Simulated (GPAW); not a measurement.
# FeSi2 (Linzhiite) (P4/mmm) in GPAW: reference runs

Aim: a first look at FeSi2 (Linzhiite) with PBEsol, on the cell as given and on a disturbed one.

Everything below comes from runs of GPAW 26.7.0. Logs are shortened: lines on timing, memory, paths and dates and some standing lists are left out, and cuts for length are marked. The log counts tension as positive stress, the text compression.

**1. The structure**

The structure is tetragonal, space group P4/mmm (No. 123). The conventional cell has a = 2.684 Å, b = 2.684 Å, c = 5.128 Å, α = 90.00°, β = 90.00°, γ = 90.00°. Around Fe (site symmetry 4/mmm) lie 8 Si at 2.35 Å and 4 Fe at 2.68 Å. Around Si (site symmetry 4mm) lie 4 Fe at 2.35 Å and 5 Si at 2.36 to 2.68 Å.

**2. Single point, PBEsol, collinear spin, ferromagnetic start**

run.py reads:

```python
from ase import Atoms
from ase.dft.bandgap import bandgap
from ase.io import write
from ase.units import GPa
from gpaw import GPAW, PW, setup_paths

setup_paths.insert(0, '.')

atoms = Atoms(['Fe', 'Si', 'Si'],
              cell=[[2.684, 0.0, 0.0],
                    [0.0, 2.684, 0.0],
                    [0.0, 0.0, 5.128]],
              scaled_positions=[[0.0, 0.0, 0.0],
                                [0.5, 0.5, 0.73],
                                [0.5, 0.5, 0.27]],
              pbc=True)
atoms.set_initial_magnetic_moments([3.0, 0.0, 0.0])

calc = GPAW(mode=PW(600),
            xc='PBEsol',
            kpts={'size': (10, 10, 5), 'gamma': True},
            occupations={'name': 'fermi-dirac', 'width': 0.05},
            nbands=19,
            convergence={'density': 1e-05, 'energy': 1e-05},
            maxiter=150,
            txt='gpaw.txt')
atoms.calc = calc
energy = atoms.get_potential_energy()
forces = atoms.get_forces()
stress = atoms.get_stress()
calc.write('gs.gpw')
write('result.traj', atoms)
print(f'Energy: {energy:.6f} eV')
print('Forces (eV/A):')
print(forces.round(4))
print('Stress (GPa):', (stress / GPa).round(3))
print('Moments:', calc.get_magnetic_moments().round(3))
print('Fermi level:', round(calc.get_fermi_level(), 4), 'eV')
print(f'Gap: {bandgap(calc)[0]:.4f} eV, direct: {bandgap(calc, direct=True)[0]:.4f} eV')
```

Potentials or basis: PAW data sets generated in the run's folder for this functional, pw.

Launch:

```
gpaw-setup -f PBEsol Fe Si
OMP_NUM_THREADS=1 python run.py
```

gpaw.txt:

```text
__  _  _
 | _ |_)|_||  |
 |__||  | ||/\| - 26.7.0

Input parameters:
  mode=PW(ecut=600.0),
  convergence={'density': 1e-05, 'energy': 1e-05},
  kpts=MonkhorstPack(size=(10, 10, 5), gamma=True),
  maxiter=150,
  nbands=19,
  occupations=Occupations(name='fermi-dirac', width=0.05),
  xc=XC(name='PBEsol')

Diagonalizing LCAO Hamiltonian
Converting LCAO to pw mode
   .------.
  /|      |
 * |      |
 | | Si   |
 | |      |
 | | Si   |
 | .------.
 |/      /
 Fe-----*

Atoms  # Å, Bohr magnetons
|   | symbol |        x |        y |        z |    initial magnetic moments |
|---|--------|----------|----------|----------|-----------------------------|
| 0 |     Fe | 0.000000 | 0.000000 | 0.000000 | ( 0.0000,  0.0000,  3.0000) |
| 1 |     Si | 1.342000 | 1.342000 | 3.743440 | ( 0.0000,  0.0000,  0.0000) |
| 2 |     Si | 1.342000 | 1.342000 | 1.384560 | ( 0.0000,  0.0000,  0.0000) |

Unit cell  # Å
| periodic |        x |        y |        z |  lengths |    angles |
|----------|----------|----------|----------|----------|-----------|
|      yes | 2.684000 | 0.000000 | 0.000000 | 2.684000 | 90.000000 |
|      yes | 0.000000 | 2.684000 | 0.000000 | 2.684000 | 90.000000 |
|      yes | 0.000000 | 0.000000 | 5.128000 | 5.128000 | 90.000000 |

Number of symmetries: 16
Symmetry operations  # r_c * U_cc + t_c -> r_c
|    | kind |            matrix            |
|----|------|------------------------------|
|  0 |  E   |  1, 0, 0,  0, 1, 0,  0, 0, 1 |
|  1 |  σ   |  1, 0, 0,  0, 1, 0,  0, 0,-1 |
|  2 |  σ   |  1, 0, 0,  0,-1, 0,  0, 0, 1 |
|  3 |  C2  |  1, 0, 0,  0,-1, 0,  0, 0,-1 |
|  4 |  σ   |  0, 1, 0,  1, 0, 0,  0, 0, 1 |
|  5 |  C2  |  0, 1, 0,  1, 0, 0,  0, 0,-1 |
|  6 |  C4  |  0, 1, 0, -1, 0, 0,  0, 0, 1 |
|  7 |  S4  |  0, 1, 0, -1, 0, 0,  0, 0,-1 |
|  8 |  C4  |  0,-1, 0,  1, 0, 0,  0, 0, 1 |
|  9 |  S4  |  0,-1, 0,  1, 0, 0,  0, 0,-1 |
| 10 |  σ   |  0,-1, 0, -1, 0, 0,  0, 0, 1 |
| 11 |  C2  |  0,-1, 0, -1, 0, 0,  0, 0,-1 |
| 12 |  σ   | -1, 0, 0,  0, 1, 0,  0, 0, 1 |
| 13 |  C2  | -1, 0, 0,  0, 1, 0,  0, 0,-1 |
| 14 |  C2  | -1, 0, 0,  0,-1, 0,  0, 0, 1 |
| 15 |  i   | -1, 0, 0,  0,-1, 0,  0, 0,-1 |

BZ-sampling:
  Number of BZ points: 500
  Number of IBZ points: 63

  Monkhorst-Pack size: [10, 10, 5]
  Monkhorst-Pack shift: [0.05, 0.05, 0.0]

K-points  # in reciprocal-cell coordinates
|     |                                coordinates |     weight |
|-----|--------------------------------------------|------------|
|   0 | (  0.00000000,   0.00000000,   0.00000000) | 0.00200000 |
|   1 | (  0.00000000,   0.00000000,   0.20000000) | 0.00400000 |
|   2 | (  0.00000000,   0.00000000,   0.40000000) | 0.00400000 |
|   3 | (  0.10000000,   0.00000000,   0.00000000) | 0.00800000 |
|   4 | (  0.10000000,   0.00000000,   0.20000000) | 0.01600000 |
|   5 | (  0.10000000,   0.00000000,   0.40000000) | 0.01600000 |
|   6 | (  0.10000000,   0.10000000,   0.00000000) | 0.00800000 |
|   7 | (  0.10000000,   0.10000000,   0.20000000) | 0.01600000 |
|   8 | (  0.10000000,   0.10000000,   0.40000000) | 0.01600000 |
|   9 | (  0.20000000,   0.00000000,   0.00000000) | 0.00800000 |
| ... |                                            |            |
|  62 | (  0.50000000,   0.50000000,   0.40000000) | 0.00400000 |

Plane wave coefficients: 1255
Cutoff: 600.0 eV

Spin-components: 2 (collinear spins)
Bands:           19
Projectors:      16
Spin-degeneracy: 1
Datatype:        complex128

Parallelization:
  kpt:    1
  domain: 1
  band:   1

Density:
  Valence electrons: 16.0
  Components: 2
  Grid points: [16 16 30]
  Charge: 0.0  # |e|

Potential:
  Grid points: [16 16 30]

species:
  Fe:
    name:    Iron
    Z:       26.0
    valence: 8
    core:    18
    charge:  0.0  # [|e|]
    compensation charges:
      type: gauss
      rc: 0.33  # [Å]
      lmax: 2
    cutoffs:
      filter: 2.06  # [Å]
      core: 2.67  # [Å]
    projectors
    | kind |    occ | energy [eV] | rcut [Å] |
    |------|--------|-------------|----------|
    |   4s |  2.000 |      -5.310 |    1.164 |
    |   4p |  0.000 |      -1.300 |    1.058 |
    |   3d |  6.000 |      -7.529 |    1.058 |
    |    s |        |      21.902 |    1.164 |
    |    p |        |      25.911 |    1.058 |
    |    d |        |      19.682 |    1.058 |

    Using partial waves for Fe as LCAO basis

  Si:
    name:    Silicon
    Z:       14.0
    valence: 4
    core:    10
    charge:  0.0  # [|e|]
    compensation charges:
      type: gauss
      rc: 0.33  # [Å]
      lmax: 2
    cutoffs:
      filter: 1.86  # [Å]
      core: 2.06  # [Å]
    projectors
    | kind |    occ | energy [eV] | rcut [Å] |
    |------|--------|-------------|----------|
    |   3s |  2.000 |     -10.768 |    1.058 |
    |   3p |  2.000 |      -4.057 |    1.058 |
    |    s |        |      16.444 |    1.058 |
    |    p |        |      23.155 |    1.058 |
    |    d |        |       0.000 |    1.058 |

    Using partial waves for Si as LCAO basis

Reference energy: -50330.543021  # eV

eigensolver:
  PPCG
  Converge bands: occupied
  niter=2

density mixing:
  MSR1-Mixer
  Pratt-step length: 0.05
  Maximum mixing coefficient: 0.75
  Old densities: 10
  SVD Regularization: 0.005
  Good broyden scale: 1.0
  Trust region scale: 1.0
  Backstep threshold: 4.0
  History deletion threshold: 6.0
  Fourier metric: weight=20.0, sigma=0.015

occupation numbers:
  Fermi-Dirac:
    width: 0.0500  # eV

poisson solver:
  ecut: 4800.0  # eV

xc functional:
  name: PBEsol with 2 nearest neighbor stencil

convergence criteria:
- Maximum integral of absolute [dens]ity change: 1e-05 electrons / valence electron
- Maximum [total energy] change in last 3 cyles: 1e-05 eV / valence electron
- Maximum integral of absolute [eigenst]ate change: 4e-08 eV^2 / valence electron
maximum number of iterations: 150

SCF iterations
|iter     | |      energy | eigst |  dens |  magmom |
|---------|-|-------------|-------|-------|---------|
|iter:   1| |  -22.527016 | +0.61 |       |  +3.0066|
|iter:   2| |  -22.098439 | -1.55 | -0.59 |  +2.9093|
|iter:   3| |  -22.008737 | -2.15 | -0.68 |  +2.3891|
|iter:   4| |  -22.307892 | -2.21 | -0.87 |  +1.4799|
|iter:   5| |  -22.551769 | -2.24 | -1.13 |  +0.4093|
|iter:   6| |  -22.599401 | -2.96 | -1.28 |  +0.2381|
|iter:   7| |  -22.612961 | -3.09 | -1.63 |  +0.0363|
|iter:   8| |  -22.614562 | -4.42 | -2.08 |  +0.1097|
|iter:   9| |  -22.614953 | -4.53 | -2.53 |  +0.0968|
|iter:  10| |  -22.614980 | -5.72 | -2.95 |  +0.0893|
|iter:  11| |  -22.614992c| -5.00 | -3.06 |  +0.0734|
|iter:  12| |  -22.614957c| -5.33 | -3.06 |  +0.0519|
|iter:  13| |  -22.614933c| -5.76 | -3.45 |  +0.0378|
|iter:  14| |  -22.614912c| -5.90 | -3.69 |  +0.0254|
|iter:  15| |  -22.614898c| -5.94 | -3.94 |  +0.0148|
|iter:  16| |  -22.614892c| -6.28 | -4.14 |  +0.0072|
|iter:  17| |  -22.614891c| -6.68 | -4.47 |  +0.0026|
|iter:  18| |  -22.614891c| -7.28 | -4.81 |  +0.0004|
|iter:  19| |  -22.614891c| -7.95c| -5.38c|  -0.0002|

Converged in 19 steps
Energy contributions relative to reference atoms: (reference = -50330.543021)

Energy contributions:
  Kinetic:          21.826748
  Coulomb:         -15.709372
  Zero:              0.058364
  External:          0.000000
  Xc:              -28.785674
  Entropy:          -0.009914
  Spinorbit:         0.000000
  ----------------------------
  Free energy:     -22.619848
  Extrapolated:    -22.614891

dipole moment: (-6.551850, -6.551850, -12.517842)  # |e|*Ang

Total magnetic moment: (0.000000, 0.000000, -0.000217)

Local magnetic moments
|        x |        y |         z |
|----------|----------|-----------|
| 0.000000 | 0.000000 | -0.000225 |  # Fe   0
| 0.000000 | 0.000000 |  0.000004 |  # Si   1
| 0.000000 | 0.000000 |  0.000004 |  # Si   2

Fermi level: 10.682
Eigenvalues  # (at kpt = [0.000, 0.000, 0.000])
| band index |      eig [eV] | occ [0-1] |      eig [eV] | occ [0-1] |
|------------|---------------|-----------|---------------|-----------|
|          0 |        -3.320 |     1.000 |        -3.320 |     1.000 |
|          1 |         1.427 |     1.000 |         1.427 |     1.000 |
|          2 |         2.673 |     1.000 |         2.673 |     1.000 |
|          3 |         7.059 |     1.000 |         7.058 |     1.000 |
|          4 |         9.019 |     1.000 |         9.019 |     1.000 |
|          5 |         9.170 |     1.000 |         9.170 |     1.000 |
|          6 |         9.170 |     1.000 |         9.170 |     1.000 |
|          7 |        10.054 |     1.000 |        10.054 |     1.000 |
|          8 |        15.242 |     0.000 |        15.242 |     0.000 |
|          9 |        15.242 |     0.000 |        15.242 |     0.000 |
|         10 |        17.125 |     0.000 |        17.125 |     0.000 |
|         11 |        17.857 |     0.000 |        17.857 |     0.000 |
|         12 |        18.706 |     0.000 |        18.705 |     0.000 |
|         13 |        18.820 |     0.000 |        18.820 |     0.000 |
|         14 |        20.281 |     0.000 |        20.281 |     0.000 |
|         15 |        20.281 |     0.000 |        20.281 |     0.000 |
|        ... |               |           |               |           |
|         18 |        24.632 |     0.000 |        24.632 |     0.000 |

No gap
No difference between direct/indirect transitions

Forces  # eV/Ang
|       x |       y |        z |
|---------|---------|----------|
| 0.00000 | 0.00000 |  0.00000 |  # Fe   0
| 0.00000 | 0.00000 | -0.40009 |  # Si   1
| 0.00000 | 0.00000 |  0.40009 |  # Si   2

Stress tensor  # eV/Ang^3
|         x |         y |        z |
|-----------|-----------|----------|
| -0.007939 |  0.000000 | 0.000000 |
|  0.000000 | -0.007939 | 0.000000 |
|  0.000000 |  0.000000 | 0.004031 |

# Writing to gs.gpw (mode='')
```

It took 86 s on 1 thread of Arm Neoverse V2, shared host; peak memory 0.2 GiB.

Results:

| Quantity | Value |
| --- | --- |
| Free energy | -22.6198 eV |
| Pressure | 0.6 GPa |
| Largest force | 0.400 eV/Å |
| Band gap on the k mesh | none (metal or under the smearing width) |
| Net moment | 0.00 μB per cell |

Forces on the atoms (eV/Å):
```
Fe   0.000  0.000  0.000
Si   0.000  0.000 -0.400
Si   0.000  0.000  0.400
```

Levels at points of the mesh, in eV from the Fermi level:
Spin up:
```tsv
k point	band 6	band 7	band 8	band 9	band 10	band 11
(0.00, 0.00, 0.00)	-1.51	-1.51	-0.63	4.56	4.56	6.44
(0.50, 0.00, 0.00)	-3.20	-2.09	-1.09	0.11	1.46	2.29
(0.50, 0.50, 0.00)	-3.19	-2.27	0.16	0.41	2.60	2.96
```
Spin down:
```csv
k point,band 6,band 7,band 8,band 9,band 10,band 11
"(0.00, 0.00, 0.00)",-1.51,-1.51,-0.63,4.56,4.56,6.44
"(0.50, 0.00, 0.00)",-3.20,-2.09,-1.09,0.11,1.46,2.29
"(0.50, 0.50, 0.00)",-3.19,-2.27,0.16,0.41,2.60,2.96
```

Caveat: the starting moments collapsed, and a magnetic state may lie lower.

**3. Single point, PBEsol, collinear spin, ferromagnetic start (atoms moved at random, drawn with an rms of 0.05 Å)**

run.py, as its differences from that of step 2:

```diff
@@ -12,5 +12,5 @@
                     [0.0, 0.0, 5.128]],
-              scaled_positions=[[0.0, 0.0, 0.0],
-                                [0.5, 0.5, 0.73],
-                                [0.5, 0.5, 0.27]],
+              scaled_positions=[[-0.016563, -0.009349, -0.004149],
+                                [0.514568, 0.50864, 0.733364],
+                                [0.489497, 0.489768, 0.267663]],
               pbc=True)
```

Potentials or basis: PAW data sets generated in the run's folder for this functional, pw.

Launch:

```
gpaw-setup -f PBEsol Fe Si
OMP_NUM_THREADS=1 python run.py
```

Run time: 5.4 min. Hardware: 1 thread of Arm Neoverse V2, shared host; peak memory 0.42 GiB.

Results (log left out):

```
Free energy            : -22.5697 eV
Pressure               : 1.8 GPa
Largest force          : 1.257 eV/Å
Band gap on the k mesh : none (metal or under the smearing width)
Net moment             : 0.00 μB per cell
```

Forces in eV/Å, atoms in the order of the input:
```
Fe   0.517  0.252  0.434
Si  -0.491 -0.297 -1.118
Si  -0.026  0.045  0.685
```

Stress tensor (GPa, compression positive):
```
2.62 0.39 1.87
0.39 2.74 1.37
1.87 1.37 0.07
```

Levels at points of the mesh, in eV from the Fermi level:
Spin up:
| k point | band 6 | band 7 | band 8 | band 9 | band 10 | band 11 |
| --- | --- | --- | --- | --- | --- | --- |
| (0.00, 0.00, 0.00) | -1.56 | -1.53 | -0.68 | 4.56 | 4.58 | 6.43 |
| (0.00, 0.50, 0.00) | -3.23 | -2.17 | -1.12 | 0.11 | 1.45 | 2.30 |
| (0.50, 0.00, 0.00) | -3.23 | -2.17 | -1.13 | 0.11 | 1.45 | 2.31 |
| (0.50, 0.50, 0.00) | -3.05 | -2.27 | 0.12 | 0.41 | 2.59 | 2.98 |
Spin down:
```csv
k point,band 6,band 7,band 8,band 9,band 10,band 11
"(0.00, 0.00, 0.00)",-1.56,-1.53,-0.68,4.56,4.58,6.43
"(0.00, 0.50, 0.00)",-3.23,-2.17,-1.12,0.11,1.45,2.30
"(0.50, 0.00, 0.00)",-3.23,-2.17,-1.13,0.11,1.45,2.31
"(0.50, 0.50, 0.00)",-3.05,-2.27,0.12,0.41,2.59,2.98
```

Caveat: the starting moments collapsed, and a magnetic state may lie lower.
